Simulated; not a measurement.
# F on a two-dimensional sheet of ZnSe of the honeycomb type: a line through an energy map

One line of a two-coordinate grid on F on a two-dimensional sheet of ZnSe of the honeycomb type (2 atoms of substrate and one adsorbate in a 1 × 1 cell): position of F3 along the first surface vector, from above Zn1 is varied, at position of F3 along the second surface vector, from above Zn1 = 0.222.

Computed with an electronic-structure code (DFT PBE+D3(BJ), scalar-relativistic, plane waves, PAW, unless a step's input says otherwise).

8 further runs of the same task are left out: 8 set aside as unsound or not needed. Runs told in other sessions of the task aren't counted.

## Step 1: The starting structure

Symmetry: P1, No. 1, triclinic system. Conventional cell: a = 4.065 Å, b = 4.065 Å, c = 17.556 Å, α = 90.00°, β = 90.00°, γ = 120.00°. Around Zn (site symmetry 1) lie 3 Se at 2.36 Å and 1 F at 3.42 Å. Se (site symmetry 1) has 3 Zn at 2.36 Å in its first shell of neighbours. Around F (site symmetry 1) lie 1 Zn at 3.42 Å.

Coordinates:

```cif
data_structure
_symmetry_space_group_name_H-M 'P 1'
_symmetry_Int_Tables_number 1
_cell_length_a 4.0654
_cell_length_b 4.0654
_cell_length_c 17.5562
_cell_angle_alpha 90.000
_cell_angle_beta 90.000
_cell_angle_gamma 120.000
_cell_volume 251.29
loop_
_atom_site_label
_atom_site_type_symbol
_atom_site_fract_x
_atom_site_fract_y
_atom_site_fract_z
_atom_site_occupancy
Zn1 Zn 0.33333 0.66667 0.24243 1
Se1 Se 0.66667 0.33333 0.22784 1
F1 F 0.33333 0.88889 0.43040 1
```

This is the geometry of the first run shown, built on a cell relaxed beforehand with the same method.

## Step 2: Plan of the line

Atoms count from 1 in the order of the input.

F is moved over the surface cell at a fixed height above a rigid substrate; the origin of the map has the adsorbate above Zn1; the height is held at 3.30 Å.

- position of F3 along the first surface vector, from above Zn1: 9 values from 0.000 to 0.889, periodic
- position of F3 along the second surface vector, from above Zn1: 9 values from 0.000 to 0.889, periodic

Nothing else is relaxed. Points are written as (first, second).

The two vectors of the plane (Å): (4.065, 0.000, 0.000); (-2.033, 3.521, 0.000).

## Step 3: The run at (0/9, 2/9) of the map's two axes

A dipole layer in the vacuum cancels the field that periodic copies would set up if the slab's two faces differ.

input.yaml

```yaml
crystal:
  lattice:
    - [4.065398675, 0.0, 0.0]
    - [-2.0326993375, 3.520738529, 0.0]
    - [0.0, 0.0, 17.5562477566]
  atoms:
    - { symbol: Zn, position: [0.3333333333, 0.6666666667, 0.2424349335] }
    - { symbol: Se, position: [0.6666666667, 0.3333333333, 0.2278391178] }
    - { symbol: F, position: [0.3333333333, 0.8888888889, 0.4304022056], spin: 1.0 }
basis:
  ecutwfc: 420
kpoints:
  mp_grid: { grid: [9, 9, 1] }
hamiltonian:
  xc: pbe
  pseudopotentials: { kind: paw, paw: { folder: soft_1 } }
  dispersion: d3bj
scf:
  occupations: { method: gaussian, width: 0.05 }
output:
  forces: true
  eigenvalues: true
  populations: true
magnetization:
  spin_polarized: true
efield:
  axis: 3
  dipole_correction: true
  ramp_width: 0.04
```

The run is started by

```console
dft run input.yaml --threads 1 --pin off --max-ram 3072MiB --backend cpu --events-out ev --progress --plain --runs-dir out
```

Output, shortened:

```text
Warning: RAYON_NUM_THREADS=1 ignored (pool sized by the plan → 1); use --threads N
[...]
Pseudopotentials: kind: paw
Pseudopotential: Zn, paw, valence charge 12, recommended cutoff 420 eV (normal), <dir>
Pseudopotential: Se, paw, valence charge 16, recommended cutoff 420 eV (normal), <dir>
Pseudopotential: F, paw, valence charge 7, recommended cutoff 420 eV (normal), <dir>
Functional definition: PBE
[...]
Crystal: 3 atoms, lattice volume = 251.286 Å³
Basis set: ecut = 420 eV, 4907 PW (Γ), exchange–correlation on 60×60×240 points (8 copies of the dense FFT grid, shifted against one another)
Bands: 22, of which v1, the nominal top of the filled ones, is band 18 counted from 1 (17 counted from 0)
Symmetry: 1 space group operations
k-points: 41 of 81 (time reversal used)
[...]
Starting moments: Σ|m| = 1 μB on 1 of 3 sites
[...]
SCF iter   1: F=—  HF=-9597.385766 eV  |F-HF|=—  |Δ(HF+E_count)|=         —  Δρ=4.78e-2 (↑1.14e-2 ↓4.78e-2)  dr2=1.80e1  dr2_m=1.17e0  M=0.008 μB ∫|m|=0.128 μB  β_m=0.30  ethr=3.10e-3  p=0.000 e·Å  D=2.25e-6 V/Å  ΔV_dip=-0.00 eV  dr2_dipole=3.91e0  V_vac-E_F(+/−)=7.11/7.11 eV  ⟨swp⟩=7.0  [...]
spin=Collinear: LDOS preconditioning applied to the charge; magnetization (m = ρ↑ − ρ↓) channel mixes plain (no charge-response kernel on spin).
[...]
spin-set hold released at iteration 9 (site moments contracting): the magnetisation degrees of freedom join the quasi-Newton model from the next iteration; the mixer history was flushed
[...]
SCF iter  34: F=-9594.237479 eV  HF=-9594.237479 eV  |F-HF|=4.51e-8  |Δ(HF+E_count)|=   9.97e-8  Δρ=1.79e-6 (↑7.12e-7 ↓1.79e-6)  dr2=6.29e-9  dr2_m=2.91e-9  M=0.999 μB ∫|m|=1.050 μB  ethr=1.76e-10  p=-0.292 e·Å  D=-2.10e-1 V/Å  ΔV_dip=3.69 eV  dr2_dipole=1.38e-9  V_vac-E_F(+/−)=9.73/6.03 [...]
SCF converged after 34 iterations
Magnetization: 0.9988 μB (17.9994 up, 17.0006 down)
Absolute magnetization: 1.0492 μB (∫|ρ↑−ρ↓|, with the PAW one-centre terms)
Spin contamination: 0.0025 ħ² per cell (⟨S²⟩ above its minimum at these occupations)
Per-site moments (μB) at R_I (Å): [(0.0045495564037212255, 0.9739559481326803), (0.08943521261873599, 0.9739559481326803), (0.8149753657902313, 1.4113391473197374)]
Free energy (F): -9594.237479 eV
[...]
E sigma→0 (E₀):  -9594.236877 eV
Entropy (-TS):   -0.001204 eV (-0.401 meV/atom)
Fermi energy:    -5.193864 eV
Dipole field:    D = -0.210415 V/Å  (p = -0.292202 e·Å, saw-weighted, corrected)
Work function:   Φ+ = 9.7252 eV   Φ− = 6.0311 eV
Levels:          The Fermi level and band energies are counted from a zero that moves with the ramp; work functions are not
[...]
--- Forces (eV/Å), atoms counted from 1 ---
  atom   1  Zn    -0.02053928     0.03079283     0.41799864
  atom   2  Se    -0.00638538    -0.03679883    -0.02589869
  atom   3  F      0.02692433     0.00600560    -0.39196709
[...]
--- Band table (eV; the first three rows and the last of 82) ---
[... band rows left out ...]
[...]
--- Löwdin populations: 3 sites ---
  site symbol       q [e]    m [muB]
     0     Zn     10.7074    -0.0014
     1     Se     16.9551     0.1841
     2      F      7.1681     0.8208
  spilling = 0.004840 (of n_electrons = 35.000000)
```

Run time: 35 s. Hardware: 1 thread of AMD EPYC 9R45 (Zen 5), shared host; peak memory 0.7 GiB.

Read from this run: work function 9.73 eV (top face), 6.03 eV (bottom face); gap on the mesh 0.05 eV, too small against the smearing to count; dipole along +c -0.292 e·Å per cell.

## Step 4: Point (1/9, 2/9) of the map's two axes

Changes to input.yaml since step 3:

```diff
@@ -8,3 +8,3 @@
     - { symbol: Se, position: [0.6666666667, 0.3333333333, 0.2278391178] }
-    - { symbol: F, position: [0.3333333333, 0.8888888889, 0.4304022056], spin: 1.0 }
+    - { symbol: F, position: [0.4444444444, 0.8888888889, 0.4304022056], spin: 1.0 }
 basis:
```

The run is started by

```console
dft run input.yaml --threads 1 --pin off --max-ram 3072MiB --backend cpu --events-out ev --progress --plain --runs-dir out
```

Output, shortened:

```text
Warning: RAYON_NUM_THREADS=1 ignored (pool sized by the plan → 1); use --threads N
[...]
[... 5 set-up lines as earlier in the session ...]
[...]
Crystal: 3 atoms, lattice volume = 251.286 Å³
Basis set: ecut = 420 eV, 4907 PW (Γ), exchange–correlation on 60×60×240 points (8 copies of the dense FFT grid, shifted against one another)
Bands: 22, of which v1, the nominal top of the filled ones, is band 18 counted from 1 (17 counted from 0)
Symmetry: 2 space group operations
k-points: 25 of 81 (time reversal used)
[...]
Starting moments: Σ|m| = 1 μB on 1 of 3 sites
[...]
Per-site moments (μB) at R_I (Å): [(0.004463160987441277, 0.9739559481326803), (0.09012790988382836, 0.9739559481326803), (0.8138346743305861, 1.3989850006146891)]
Free energy (F): -9594.243840 eV
[...]
E sigma→0 (E₀):  -9594.243313 eV
Entropy (-TS):   -0.001053 eV (-0.351 meV/atom)
Fermi energy:    -5.191105 eV
Dipole field:    D = -0.210403 V/Å  (p = -0.292186 e·Å, saw-weighted, corrected)
Work function:   Φ+ = 9.7181 eV   Φ− = 6.0242 eV
Levels:          The Fermi level and band energies are counted from a zero that moves with the ramp; work functions are not
[...]
--- Forces (eV/Å), atoms counted from 1 ---
  atom   1  Zn     0.00000000     0.03392963     0.43195592
  atom   2  Se     0.00000000    -0.04012564    -0.02098503
  atom   3  F      0.00000000     0.00621891    -0.41084716
[...]
--- Band table (eV; the first three rows and the last of 50) ---
[... band rows left out ...]
[...]
--- Löwdin populations: 3 sites ---
  site symbol       q [e]    m [muB]
     0     Zn     10.7073    -0.0015
     1     Se     16.9549     0.1853
     2      F      7.1684     0.8200
  spilling = 0.004840 (of n_electrons = 35.000000)
```

Wall time 21 s (1 thread of AMD EPYC 9R45 (Zen 5), shared host); peak memory 0.59 GiB.

This gives work function 9.72 eV (top face), 6.02 eV (bottom face); gap on the mesh 0.06 eV, too small against the smearing to count; dipole along +c -0.292 e·Å per cell.

## Step 5: Point (4/9, 2/9) of the map's two axes

Changes to input.yaml since step 4:

```diff
@@ -8,3 +8,3 @@
     - { symbol: Se, position: [0.6666666667, 0.3333333333, 0.2278391178] }
-    - { symbol: F, position: [0.4444444444, 0.8888888889, 0.4304022056], spin: 1.0 }
+    - { symbol: F, position: [0.7777777778, 0.8888888889, 0.4304022056], spin: 1.0 }
 basis:
```

The run is started by

```console
dft run input.yaml --threads 1 --pin off --max-ram 3072MiB --backend cpu --events-out ev --progress --plain --runs-dir out
```

Output, shortened:

```text
Warning: RAYON_NUM_THREADS=1 ignored (pool sized by the plan → 1); use --threads N
[...]
[... 5 set-up lines as earlier in the session ...]
[...]
Crystal: 3 atoms, lattice volume = 251.286 Å³
Basis set: ecut = 420 eV, 4907 PW (Γ), exchange–correlation on 60×60×240 points (8 copies of the dense FFT grid, shifted against one another)
Bands: 22, of which v1, the nominal top of the filled ones, is band 18 counted from 1 (17 counted from 0)
[... 1 set-up line as earlier in the session ...]
k-points: 25 of 81 (time reversal used)
[...]
Starting moments: Σ|m| = 1 μB on 1 of 3 sites
[...]
Per-site moments (μB) at R_I (Å): [(0.004934111451317612, 0.9739559481453096), (0.08577510363478733, 0.9739559481453096), (0.8206830869455839, 1.5065296025778125)]
Free energy (F): -9594.206011 eV
[...]
E sigma→0 (E₀):  -9594.204417 eV
Entropy (-TS):   -0.003189 eV (-1.063 meV/atom)
Fermi energy:    -5.208073 eV
Dipole field:    D = -0.210627 V/Å  (p = -0.292497 e·Å, saw-weighted, corrected)
Work function:   Φ+ = 9.7606 eV   Φ− = 6.0628 eV
Levels:          The Fermi level and band energies are counted from a zero that moves with the ramp; work functions are not
[...]
--- Forces (eV/Å), atoms counted from 1 ---
  atom   1  Zn     0.02844952     0.01642534     0.34970327
  atom   2  Se    -0.00046565    -0.00026884    -0.04903403
  atom   3  F     -0.02798815    -0.01615897    -0.30055945
[...]
--- Band table (eV; the first three rows and the last of 50) ---
[... band rows left out ...]
[...]
--- Löwdin populations: 3 sites ---
  site symbol       q [e]    m [muB]
     0     Zn     10.7081    -0.0010
     1     Se     16.9557     0.1781
     2      F      7.1667     0.8246
  spilling = 0.004842 (of n_electrons = 35.000000)
```

Wall time 15 s (1 thread of AMD EPYC 9R45 (Zen 5), shared host); peak memory 0.59 GiB.

From the log: work function 9.76 eV (top face), 6.06 eV (bottom face); dipole along +c -0.292 e·Å per cell.

## Step 6: The run at (6/9, 2/9) of the map's two axes

Changes to input.yaml since step 5:

```diff
@@ -8,3 +8,3 @@
     - { symbol: Se, position: [0.6666666667, 0.3333333333, 0.2278391178] }
-    - { symbol: F, position: [0.7777777778, 0.8888888889, 0.4304022056], spin: 1.0 }
+    - { symbol: F, position: [1.0, 0.8888888889, 0.4304022056], spin: 1.0 }
 basis:
```

The run is started by

```console
dft run input.yaml --threads 1 --pin off --max-ram 3072MiB --backend cpu --events-out ev --progress --plain --runs-dir out
```

Output, shortened:

```text
Warning: RAYON_NUM_THREADS=1 ignored (pool sized by the plan → 1); use --threads N
[...]
[... 5 set-up lines as earlier in the session ...]
[...]
Crystal: 3 atoms, lattice volume = 251.286 Å³
Basis set: ecut = 420 eV, 4907 PW (Γ), exchange–correlation on 60×60×240 points (8 copies of the dense FFT grid, shifted against one another)
Bands: 22, of which v1, the nominal top of the filled ones, is band 18 counted from 1 (17 counted from 0)
[... 1 set-up line as earlier in the session ...]
k-points: 41 of 81 (time reversal used)
[...]
Starting moments: Σ|m| = 1 μB on 1 of 3 sites
[...]
Per-site moments (μB) at R_I (Å): [(0.004963628314072858, 0.9739559481326803), (0.08432860778145121, 0.9739559481326803), (0.8240995990131432, 1.5851389658140485)]
Free energy (F): -9594.197632 eV
[...]
E sigma→0 (E₀):  -9594.196380 eV
Entropy (-TS):   -0.002503 eV (-0.834 meV/atom)
Fermi energy:    -5.203774 eV
Dipole field:    D = -0.209237 V/Å  (p = -0.290566 e·Å, saw-weighted, corrected)
Work function:   Φ+ = 9.7404 eV   Φ− = 6.0670 eV
Levels:          The Fermi level and band energies are counted from a zero that moves with the ramp; work functions are not
[...]
--- Forces (eV/Å), atoms counted from 1 ---
  atom   1  Zn    -0.01231332     0.01662461     0.33204078
  atom   2  Se     0.00308967     0.01723455    -0.04391679
  atom   3  F      0.00922585    -0.03385472    -0.28802442
[...]
--- Band table (eV; the first three rows and the last of 82) ---
[... band rows left out ...]
[...]
--- Löwdin populations: 3 sites ---
  site symbol       q [e]    m [muB]
     0     Zn     10.7086    -0.0010
     1     Se     16.9569     0.1748
     2      F      7.1651     0.8273
  spilling = 0.004842 (of n_electrons = 35.000000)
```

It took 49 s on 1 thread of AMD EPYC 9R45 (Zen 5), shared host; peak memory 0.7 GiB.

From the log: work function 9.74 eV (top face), 6.07 eV (bottom face); dipole along +c -0.291 e·Å per cell.

## Step 7: Grid point (8/9, 2/9) of the map's two axes

Changes to input.yaml since step 6:

```diff
@@ -8,3 +8,3 @@
     - { symbol: Se, position: [0.6666666667, 0.3333333333, 0.2278391178] }
-    - { symbol: F, position: [1.0, 0.8888888889, 0.4304022056], spin: 1.0 }
+    - { symbol: F, position: [1.2222222222, 0.8888888889, 0.4304022056], spin: 1.0 }
 basis:
```

The run is started by

```console
dft run input.yaml --threads 1 --pin off --max-ram 3072MiB --backend cpu --events-out ev --progress --plain --runs-dir out
```

Output, shortened:

```text
Warning: RAYON_NUM_THREADS=1 ignored (pool sized by the plan → 1); use --threads N
[...]
[... 5 set-up lines as earlier in the session ...]
[...]
Crystal: 3 atoms, lattice volume = 251.286 Å³
Basis set: ecut = 420 eV, 4907 PW (Γ), exchange–correlation on 60×60×240 points (8 copies of the dense FFT grid, shifted against one another)
Bands: 22, of which v1, the nominal top of the filled ones, is band 18 counted from 1 (17 counted from 0)
[... 1 set-up line as earlier in the session ...]
k-points: 41 of 81 (time reversal used)
[...]
Starting moments: Σ|m| = 1 μB on 1 of 3 sites
[...]
Per-site moments (μB) at R_I (Å): [(0.00479415530937855, 0.9739559481326803), (0.08766741757102275, 0.9739559481326803), (0.8175307808015786, 1.4477692009412857)]
Free energy (F): -9594.221827 eV
[...]
E sigma→0 (E₀):  -9594.220818 eV
Entropy (-TS):   -0.002018 eV (-0.673 meV/atom)
Fermi energy:    -5.202945 eV
Dipole field:    D = -0.210813 V/Å  (p = -0.292756 e·Å, saw-weighted, corrected)
Work function:   Φ+ = 9.7485 eV   Φ− = 6.0474 eV
Levels:          The Fermi level and band energies are counted from a zero that moves with the ramp; work functions are not
[...]
--- Forces (eV/Å), atoms counted from 1 ---
  atom   1  Zn    -0.03162664     0.02338807     0.38434459
  atom   2  Se    -0.00712530    -0.02501915    -0.03895685
  atom   3  F      0.03875634     0.00163337    -0.34531907
[...]
--- Band table (eV; the first three rows and the last of 82) ---
[... band rows left out ...]
[...]
--- Löwdin populations: 3 sites ---
  site symbol       q [e]    m [muB]
     0     Zn     10.7077    -0.0012
     1     Se     16.9553     0.1812
     2      F      7.1676     0.8225
  spilling = 0.004841 (of n_electrons = 35.000000)
```

Run time: 56 s. Hardware: 1 thread of AMD EPYC 9R45 (Zen 5), shared host; peak memory 0.7 GiB.

This gives work function 9.75 eV (top face), 6.05 eV (bottom face); dipole along +c -0.293 e·Å per cell.

## Step 8: The line in numbers

```
position of F3 along the first surface vector, from above Zn1  step  energy (meV)  slope (meV per unit fraction)  band gap on the k-mesh (eV)  dipole moment (e·Å)
                                                        0.000     3           6.4                           −110                        0.054               −0.292
                                                        0.111     4           0.0                              0                        0.057               −0.292
                                                        0.222     –           6.4                            110                        0.054               −0.292
                                                        0.333     –          22.0                            158                        0.000               −0.293
                                                        0.444     5          37.8                            114                        0.000               −0.292
                                                        0.556     –          46.2                             38                        0.000               −0.291
                                                        0.667     6          46.2                            −38                        0.000               −0.291
                                                        0.778     –          37.8                           −114                        0.000               −0.292
                                                        0.889     7          22.0                           −158                        0.000               −0.293
```

Energies count from the lowest point of the line. Rows without a step come from runs not printed here or follow by symmetry. Slopes come from the forces (and the stress, where the cell changes), not from differences of energies.

Of the points computed the energy is lowest at 0.111. Energies and slopes round the minimum, fitted together, put the minimum at 0.1111, with a curvature of about 1100 meV per (unit fraction)². The highest point computed, at 0.556, lies 46.2 meV above the lowest. The gap on the mesh reads zero on part of the line; semilocal functionals close small gaps early. This is one cut through a surface in two coordinates; the map's lowest point lies off it. The host is rigid and the atom is kept to this plane, so wells and barriers of the map are not those of diffusion. The gap on the mesh closes on part of the grid.
